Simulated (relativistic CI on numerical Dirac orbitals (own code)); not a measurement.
**Cn LVII (Cn⁵⁶⁺): levels and lines**

The task is the spectrum of Cn⁵⁶⁺: levels, purity of their labels, lifetimes and lines; runs with one setting changed show what the result hangs on.

Program: relativistic CI on numerical Dirac orbitals (own code) version 2. Level of theory: Dirac-Coulomb-Breit CI, KLI orbitals optimised for each configuration, model QED (radiative potential, 1s self-energy scaled to tabulated hydrogen-like ionisation energies). These are calculated values, not measurements, unless marked.

## Step 1: The atom as given

- ion: Cn⁵⁶⁺ (Cn LVII)
- nuclear charge: 112
- electrons: 56
- isotope: A = 285
- first configuration typed: [Kr] 4d10 4f10

Outer shells as boxes (Hund's rule):

first configuration typed
```
[Kr] core
4d [↑↓][↑↓][↑↓][↑↓][↑↓]
4f [↑↓][↑↓][↑↓][↑ ][↑ ][↑ ][↑ ]
```

## Step 2: Base run

Settings of the run:

```ini
atom Cn  Z=112  charge=56  electrons=56
nucleus A=285  rms_radius_fm=6.0716
hamiltonian dirac-coulomb  breit=on  qed=on  c_scale=1
orbitals kli  potential=per-configuration
slater_scale 1
correlation none
mixing on
configurations
  [Kr] 4d10 4f10
  [Kr] 4d9 4f11
  [Kr] 4d8 4f12
  [Kr] 4d10 4f9 5s
  [Ar] 3d10 4s2 4p5 4d10 4f11
  [Kr] 4d10 4f8 5s2
  [Kr] 4d10 4f9 5p
  [Kr] 4d10 4f8 5s 5p
  [Kr] 4d9 4f10 5s
  [Ar] 3d10 4s2 4p4 4d10 4f12
  [Ar] 3d10 4s 4p6 4d10 4f11
  [Ar] 3d10 4s2 4p5 4d9 4f12
  [Ar] 3d10 4p6 4d10 4f12
  [Ar] 3d10 4s 4p6 4d9 4f12
  [Ar] 3d10 4p6 4d10 4f11 5s
  [Ar] 3d10 4p6 4d10 4f11 5p
  [Ar] 3d10 4p6 4d10 4f10 5s2
end
```

Main fields of the result record, rounded:

```text
{
  "status": "converged",
  "levels [i, E_cm, J2, conf, term, w_term, jj, w_jj, g, tau_s, A_per_gI_MHz, B_per_Q_MHz]": [
    [0, 0, 16, "4s2 4p6 4d10 4f10", "5I", 0.4758, "4f7/2^4", 0.9796, 1.158, "-", 1.365e+04, 2946],
    [1, 66668.42, 10, "4s2 4p6 4d10 4f10", "3G", 0.4704, "4f7/2^4", 0.9838, 1.156, "-", 1.369e+04, 1163],
    [2, 75839.822, 4, "4s2 4p6 4d10 4f10", "3D", 0.288, "4f7/2^4", 0.9937, 1.159, "-", 1.364e+04, 146.5],
    [3, 116790.45, 12, "4s2 4p6 4d10 4f10", "3H", 0.4772, "4f7/2^4", 0.9494, 1.155, 0.02943, 1.373e+04, 3453],
    [4, 132522.54, 8, "4s2 4p6 4d10 4f10", "3F", 0.4957, "4f7/2^4", 0.9601, 1.172, 0.9994, 1.36e+04, -2.079e+04],
    [5, 139746.83, 8, "4s2 4p6 4d10 4f10", "3F", 0.3776, "4f7/2^4", 0.9677, 1.128, 0.07654, 1.401e+04, 2.221e+04],
    [6, 196840.57, 4, "4s2 4p6 4d10 4f10", "1D", 0.2831, "4f7/2^4", 0.9386, 1.148, 0.007513, 1.381e+04, -1196],
    [7, 301364.13, 0, "4s2 4p6 4d10 4f10", "3P", 0.5509, "4f7/2^4", 0.9087, "-", 0.1634, "-", "-"],
    [8, 303063.09, 14, "4s2 4p6 4d10 4f10", "5I", 0.7081, "4f5/2^5 4f7/2^5", 0.9839, 1.12, 1.065e-06, 1.513e+04, 7005],
    [9, 337047.34, 16, "4s2 4p6 4d10 4f10", "5I", 0.4012, "4f5/2^5 4f7/2^5", 0.966, 1.092, 1.756e-06, 1.56e+04, -4946],
    [10, 366776.56, 10, "4s2 4p6 4d10 4f10", "5F", 0.3706, "4f5/2^5 4f7/2^5", 0.977, 1.135, 1.624e-06, 1.384e+04, 2284],
    [11, 368645.91, 8, "4s2 4p6 4d10 4f10", "3G", 0.3887, "4f5/2^5 4f7/2^5", 0.9892, 1.058, 1.238e-06, 1.739e+04, 9642],
    [12, 375444.3, 12, "4s2 4p6 4d10 4f10", "5G", 0.3717, "4f5/2^5 4f7/2^5", 0.9623, 1.187, 3.441e-06, 1.224e+04, -80.18],
    [13, 380381.55, 18, "4s2 4p6 4d10 4f10", "3L", 0.7859, "4f5/2^5 4f7/2^5", 0.9989, 1.08, 1.327e-05, 1.629e+04, -2.199e+04],
    [14, 381669.76, 6, "4s2 4p6 4d10 4f10", "5F", 0.3816, "4f5/2^5 4f7/2^5", 0.9907, 1.214, 2.073e-06, 1.079e+04, -2530],
    [15, 381798.55, 2, "4s2 4p6 4d10 4f10", "3D", 0.5366, "4f5/2^5 4f7/2^5", 0.9956, 0.5915, 1.555e-06, 3.595e+04, -4023],
    [16, 384159.75, 4, "4s2 4p6 4d10 4f10", "5S", 0.3581, "4f5/2^5 4f7/2^5", 0.9846, 1.347, 1.852e-06, 5092, 1241],
    [17, 407355.17, 14, "4s2 4p6 4d10 4f10", "3I", 0.5147, "4f5/2^5 4f7/2^5", 0.9825, 1.058, 1.079e-05, 1.715e+04, -3995],
    [18, 407431.01, 10, "4s2 4p6 4d10 4f10", "5G", 0.473, "4f5/2^5 4f7/2^5", 0.9593, 1.223, 1.626e-06, 1.097e+04, -1.963e+04],
    [19, 413874, 20, "4s2 4p6 4d10 4f10", "3M", 0.8046, "4f5/2^5 4f7/2^5", 0.9886, 1.07, 0.006155, 1.695e+04, -4.869e+04],
    [20, 421096.93, 8, "4s2 4p6 4d10 4f10", "5D", 0.2947, "4f5/2^5 4f7/2^5", 0.9675, 1.124, 2.736e-06, 1.434e+04, 1.506e+04],
    [21, 421850.33, 6, "4s2 4p6 4d10 4f10", "3F", 0.4508, "4f5/2^5 4f7/2^5", 0.9818, 1.024, 1.455e-06, 1.944e+04, -1.504e+04],
    [22, 438847.83, 12, "4s2 4p6 4d10 4f10", "1I", 0.3338, "4f5/2^5 4f7/2^5", 0.9803, 1.026, 1.014e-05, 1.808e+04, 3398],
    [23, 444939.15, 10, "4s2 4p6 4d10 4f10", "3G", 0.3176, "4f5/2^5 4f7/2^5", 0.9729, 1.031, 4.353e-06, 1.75e+04, 8853],
    [24, 456592.56, 6, "4s2 4p6 4d10 4f10", "5D", 0.4109, "4f5/2^5 4f7/2^5", 0.976, 1.261, 1.772e-06, 8760, 8264],
    [25, 457266.51, 8, "4s2 4p6 4d10 4f10", "3H", 0.3446, "4f5/2^5 4f7/2^5", 0.985, 1.012, 4.145e-06, 1.85e+04, 5871],
    [26, 457331.29, 12, "4s2 4p6 4d10 4f10", "3H", 0.2678, "4f5/2^5 4f7/2^5", 0.945, 1.066, 3.23e-06, 1.625e+04, 4708],
    [27, 458763.08, 4, "4s2 4p6 4d10 4f10", "1D", 0.354, "4f5/2^5 4f7/2^5", 0.9545, 1.03, 1.272e-05, 1.946e+04, -1.215e+04],
    [28, 472233.43, 16, "4s2 4p6 4d10 4f10", "3K", 0.415, "4f5/2^5 4f7/2^5", 0.9714, 1.041, 0.0001897, 1.77e+04, -2.922e+04],
    [29, 493859.35, 14, "4s2 4p6 4d10 4f10", "3I", 0.3376, "4f5/2^5 4f7/2^5", 0.9752, 1.046, 1.482e-05, 1.728e+04, -1.73e+04],
    [30, 506529.49, 2, "4s2 4p6 4d10 4f10", "5D", 0.4464, "4f5/2^5 4f7/2^5", 0.9603, 1.342, 1.576e-06, 7665, -9304],
    [31, 507023.58, 4, "4s2 4p6 4d10 4f10", "3F", 0.538, "4f5/2^5 4f7/2^5", 0.9603, 0.9137, 3.041e-06, 2.158e+04, -1.435e+04],
    [32, 507704.33, 8, "4s2 4p6 4d10 4f10", "1G", 0.3117, "4f5/2^5 4f7/2^5", 0.9427, 0.9951, 3.155e-06, 1.95e+04, -3.686e+04],
    [33, 513853.74, 6, "4s2 4p6 4d10 4f10", "3G", 0.373, "4f5/2^5 4f7/2^5", 0.961, 0.9462, 1.362e-05, 2.138e+04, -5770],
    [34, 526690.93, 10, "4s2 4p6 4d10 4f10", "3H", 0.4356, "4f5/2^5 4f7/2^5", 0.9695, 1.042, 3.683e-06, 1.758e+04, 1739],
    [35, 599358.39, 8, "4s2 4p6 4d10 4f10", "3G", 0.4631, "4f5/2^5 4f7/2^5", 0.9225, 1.047, 9.037e-06, 1.746e+04, 9587],
    [36, 608323.7, 12, "4s2 4p6 4d10 4f10", "1I", 0.3876, "4f5/2^5 4f7/2^5", 0.9582, 1.015, 4.364e-05, 1.871e+04, -3.667e+04],
    [37, 616317.82, 6, "4s2 4p6 4d10 4f10", "3F", 0.5219, "4f5/2^5 4f7/2^5", 0.9838, 1.047, 3.276e-06, 1.711e+04, 1.695e+04],
    [38, 621915.72, 0, "4s2 4p6 4d10 4f10", "3P", 0.9213, "4f5/2^5 4f7/2^5", 0.7538, "-", 1.834e-05, "-", "-"],
    [39, 632862.82, 12, "4s2 4p6 4d10 4f10", "5I", 0.6483, "4f5/2^4 4f7/2^6", 0.9734, 1.075, 5.9e-07, 1.708e+04, 1.17e+04],
    [40, 636961.63, 4, "4s2 4p6 4d10 4f10", "3D", 0.4271, "4f5/2^5 4f7/2^5", 0.877, 1.091, 1.025e-05, 1.581e+04, 3.157e+04],
    [41, 644260.34, 2, "4s2 4p6 4d10 4f10", "3P", 0.5449, "4f5/2^5 4f7/2^5", 0.9159, 1.103, 3.477e-06, 1.196e+04, 1.95e+04],
    [42, 648055.53, 10, "4s2 4p6 4d10 4f10", "3H", 0.4837, "4f5/2^5 4f7/2^5", 0.9497, 1.014, 7.34e-06, 1.902e+04, -5.678e+04],
    [43, 672743.26, 10, "4s2 4p6 4d10 4f10", "5I", 0.3382, "4f5/2^4 4f7/2^6", 0.944, 1.1, 8.45e-07, 1.58e+04, 7106],
    [44, 679439.11, 14, "4s2 4p6 4d10 4f10", "3K", 0.2736, "4f5/2^4 4f7/2^6", 0.9602, 1.041, 9.421e-07, 1.8e+04, -5457],
    "... 355 more rows left out ..."
  ],
  "lines, the strongest and those to the lowest levels [upper, lower, type, S_au, A_per_s, branching]": [
    [8, 0, "M1", 18.2, 9.111e+05, 0.9699],
    [9, 0, "M1", 9.37, 5.693e+05, 0.9996],
    [10, 1, "M1", 5.588, 3.704e+05, 0.6014],
    [11, 1, "M1", 8.899, 7.344e+05, 0.909],
    [12, 1, "M1", 2.959, 1.808e+05, 0.6219],
    [13, 0, "M1", 0.9573, 7.48e+04, 0.9924],
    [14, 2, "M1", 2.928, 3.228e+05, 0.6691],
    [15, 2, "M1", 2.412, 6.211e+05, 0.9656],
    [16, 2, "M1", 3.172, 5.015e+05, 0.9286],
    [17, 0, "M1", 0.4448, 5.407e+04, 0.5833],
    [18, 1, "M1", 0.1809, 1.755e+04, 0.02853],
    [21, 2, "M1", 0.193, 3.08e+04, 0.04481],
    [22, 1, "M1", 0.2244, 2.401e+04, 0.2434],
    [23, 1, "M1", 0.978, 1.298e+05, 0.5651],
    [25, 1, "M1", 0.1764, 3.15e+04, 0.1306],
    [27, 2, "M1", 0.02712, 8216, 0.1045],
    [29, 0, "M1", 0.01852, 4012, 0.05945],
    [31, 2, "M1", 0.04283, 1.852e+04, 0.05632],
    [32, 1, "M1", 0.04264, 1.096e+04, 0.03459],
    [33, 2, "M1", 0.01919, 6215, 0.08463],
    [34, 1, "M1", 0.09293, 2.218e+04, 0.08171],
    [35, 1, "M1", 0.02293, 1.039e+04, 0.09388],
    [36, 1, "M1", 0.02201, 7257, 0.3167],
    [124, 0, "E1", 0.5229, 4.514e+12, 0.9886],
    [144, 3, "E1", 0.3787, 4.371e+12, 0.9379],
    [147, 0, "E1", 0.7756, 8.628e+12, 0.9552],
    [173, 3, "E1", 0.4875, 7.209e+12, 0.8984],
    [230, 19, "E1", 0.3961, 2.686e+12, 0.9686],
    [253, 28, "E1", 0.3255, 2.719e+12, 0.8158],
    [266, 8, "E1", 0.2991, 3.745e+12, 0.5837],
    [280, 9, "E1", 0.4998, 5.409e+12, 0.745],
    [282, 19, "E1", 0.4885, 3.963e+12, 0.7244],
    [288, 13, "E1", 0.5128, 4.78e+12, 0.7282],
    [296, 12, "E1", 0.4615, 6.78e+12, 0.8477],
    [315, 26, "E1", 0.2397, 3.433e+12, 0.587],
    [324, 28, "E1", 0.2395, 2.506e+12, 0.5013]
  ],
  "n_levels_all": 9932,
  "total_energy [Ha]": -45069.664373,
  "configurations [conf, odd, states, E_av_cm, breit_Ha, qed_Ha, corr_Ha]": [
    ["4s2 4p6 4d10 4f10", 0, 1001, 693536, 77.95, 56.71, "-"],
    ["4s2 4p6 4d9 4f11", 1, 3640, 5.09971e+06, 77.85, 56.71, "-"],
    ["4s2 4p6 4d8 4f12", 0, 4095, 9.54114e+06, 77.75, 56.7, "-"],
    ["4s2 4p6 4d10 4f9 5s", 1, 4004, 4.94495e+06, 78.03, 56.82, "-"],
    ["4s2 4p5 4d10 4f11", 0, 2184, 1.09234e+07, 77.66, 56.65, "-"],
    ["4s2 4p6 4d10 4f8 5s2", 0, 3003, 9.34279e+06, 78.11, 56.93, "-"],
    ["4s2 4p6 4d10 4f9 5p", 0, 12012, 7.52501e+06, 78.03, 56.75, "-"],
    ["4s2 4p6 4d10 4f8 5s 5p", 1, 36036, 1.18857e+07, 78.11, 56.85, "-"],
    ["4s2 4p6 4d9 4f10 5s", 0, 20020, 9.31344e+06, 77.93, 56.81, "-"],
    ["4s2 4p4 4d10 4f12", 0, 1365, 2.11653e+07, 77.38, 56.58, "-"],
    ["4s 4p6 4d10 4f11", 1, 728, 1.71984e+07, 77.66, 56.45, "-"],
    ["4s2 4p5 4d9 4f12", 1, 5460, 1.53314e+07, 77.56, 56.64, "-"],
    ["4p6 4d10 4f12", 0, 91, 3.37444e+07, 77.38, 56.19, "-"],
    ["4s 4p6 4d9 4f12", 0, 1820, 2.16076e+07, 77.56, 56.44, "-"],
    "... 3 more rows left out ..."
  ],
  "radial 4s2 4p6 4d10 4f10 [Ha, bohr]": {"<r^-3>(4f)": 201.86, "<r^1>(4f)": 0.23454, "<r^2>(4f)": 0.062521, "<r^4>(4f)": 0.0061954, "<r^6>(4f)": 0.00089532, "F2(4f,4f)": 2.0643, "F4(4f,4f)": 1.3532, "F6(4f,4f)": 0.9922, "zeta(4f)": 0.41969},
  "radial 4s2 4p6 4d9 4f11 [Ha, bohr]": {"<r^-3>(4d)": 922.4, "<r^1>(4d)": 0.25258, "<r^2>(4d)": 0.073193, "<r^4>(4d)": 0.0079192, "zeta(4d)": 1.9598, "<r^-3>(4f)": 201.43, "<r^1>(4f)": 0.23477, "<r^2>(4f)": 0.062651, "<r^4>(4f)": 0.0062226, "<r^6>(4f)": 0.00090135, "F2(4f,4f)": 2.0618, "F4(4f,4f)": 1.3515, "F6(4f,4f)": 0.99088, "F2(4d,4f)": 1.8105, "F4(4d,4f)": 1.1734, "G1(4d,4f)": 1.8147, "G3(4d,4f)": 1.2611, "G5(4d,4f)": 0.92934, "zeta(4f)": 0.41751},
  "ionisation_energy [eV]": 3412.08
}
```

Run time: 21 s. Hardware: 1 thread, shared host.

Lowest levels:

| level | energy (cm⁻¹) | LS purity (%) | jj purity (%) | radiative lifetime (s) |
| --- | --- | --- | --- | --- |
| 4f10 [4f7/2^4] J=8 | 0.0 | 48 | 98 | - |
| 4f10 [4f7/2^4] J=5 | 66668 | 47 | 98 | - |
| 4f10 [4f7/2^4] J=2 | 75840 | 29 | 99 | - |
| 4f10 [4f7/2^4] J=6 | 116790 | 48 | 95 | 0.029 |
| 4f10 [4f7/2^4] J=4 | 132523 | 50 | 96 | 1 |
| 4f10 [4f7/2^4] J=4 (ii) | 139747 | 38 | 97 | 0.077 |
| 4f10 [4f7/2^4] J=2 (ii) | 196841 | 28 | 94 | 0.0075 |
| 4f10 [4f7/2^4] J=0 | 301364 | 55 | 91 | 0.16 |
| 4f10 [4f5/2^5 4f7/2^5] J=7 | 303063 | 71 | 98 | 1.1e-06 |
| 4f10 [4f5/2^5 4f7/2^5] J=8 | 337047 | 40 | 97 | 1.8e-06 |
| 4f10 [4f5/2^5 4f7/2^5] J=5 | 366777 | 37 | 98 | 1.6e-06 |
| 4f10 [4f5/2^5 4f7/2^5] J=4 | 368646 | 39 | 99 | 1.2e-06 |
| 4f10 [4f5/2^5 4f7/2^5] J=6 | 375444 | 37 | 96 | 3.4e-06 |
| 4f10 [4f5/2^5 4f7/2^5] J=9 | 380382 | 79 | 100 | 1.3e-05 |

Where the configurations lie:

| configuration | levels among the lowest 60 | parity | lowest (cm⁻¹) | highest (cm⁻¹) |
| --- | --- | --- | --- | --- |
| 4f10 | 60 | even | 0.0 | 747921 |

Strongest E1 lines among the lowest 400 of 9932 levels, by gA:

| upper | lower | wavelength (nm) | A (1/s) |
| --- | --- | --- | --- |
| 4d9 4f11 [4d5/2^5 4f7/2^5] J=7° (iii) | 4f10 [4f7/2^4] J=8 | 2.299 | 8.63e+12 |
| 4d9 4f11 [4d5/2^5 4f5/2^5 4f7/2^6] J=8° (vi) | 4f10 [4f5/2^5 4f7/2^5] J=9 | 2.338 | 4.78e+12 |
| 4d9 4f11 [4d5/2^5 4f5/2^5 4f7/2^6] J=7° (viii) | 4f10 [4f5/2^5 4f7/2^5] J=8 | 2.320 | 5.41e+12 |
| 4d9 4f11 [4d5/2^5 4f7/2^5] J=5° (v) | 4f10 [4f7/2^4] J=6 | 2.318 | 7.21e+12 |
| 4d9 4f11 [4d5/2^5 4f7/2^5] J=8° (ii) | 4f10 [4f7/2^4] J=8 | 2.399 | 4.51e+12 |
| 4d9 4f11 [4d5/2^5 4f5/2^5 4f7/2^6] J=9° (iv) | 4f10 3M10 | 2.360 | 3.96e+12 |
| 4d9 4f11 [4d5/2^5 4f5/2^5 4f7/2^6] J=5° (x) | 4f10 [4f5/2^5 4f7/2^5] J=6 | 2.323 | 6.78e+12 |
| 4d9 4f11 [4d5/2^5 4f7/2^5] J=6° (iv) | 4f10 [4f7/2^4] J=6 | 2.381 | 4.37e+12 |
| 4d9 4f11 3M°10 (ii) | 4f10 3M10 | 2.423 | 2.69e+12 |
| 4d9 4f11 [4d5/2^5 4f5/2^5 4f7/2^6] J=6° (viii) | 4f10 [4f5/2^5 4f7/2^5] J=7 | 2.317 | 3.75e+12 |

(Continued in part 2 of 2.)
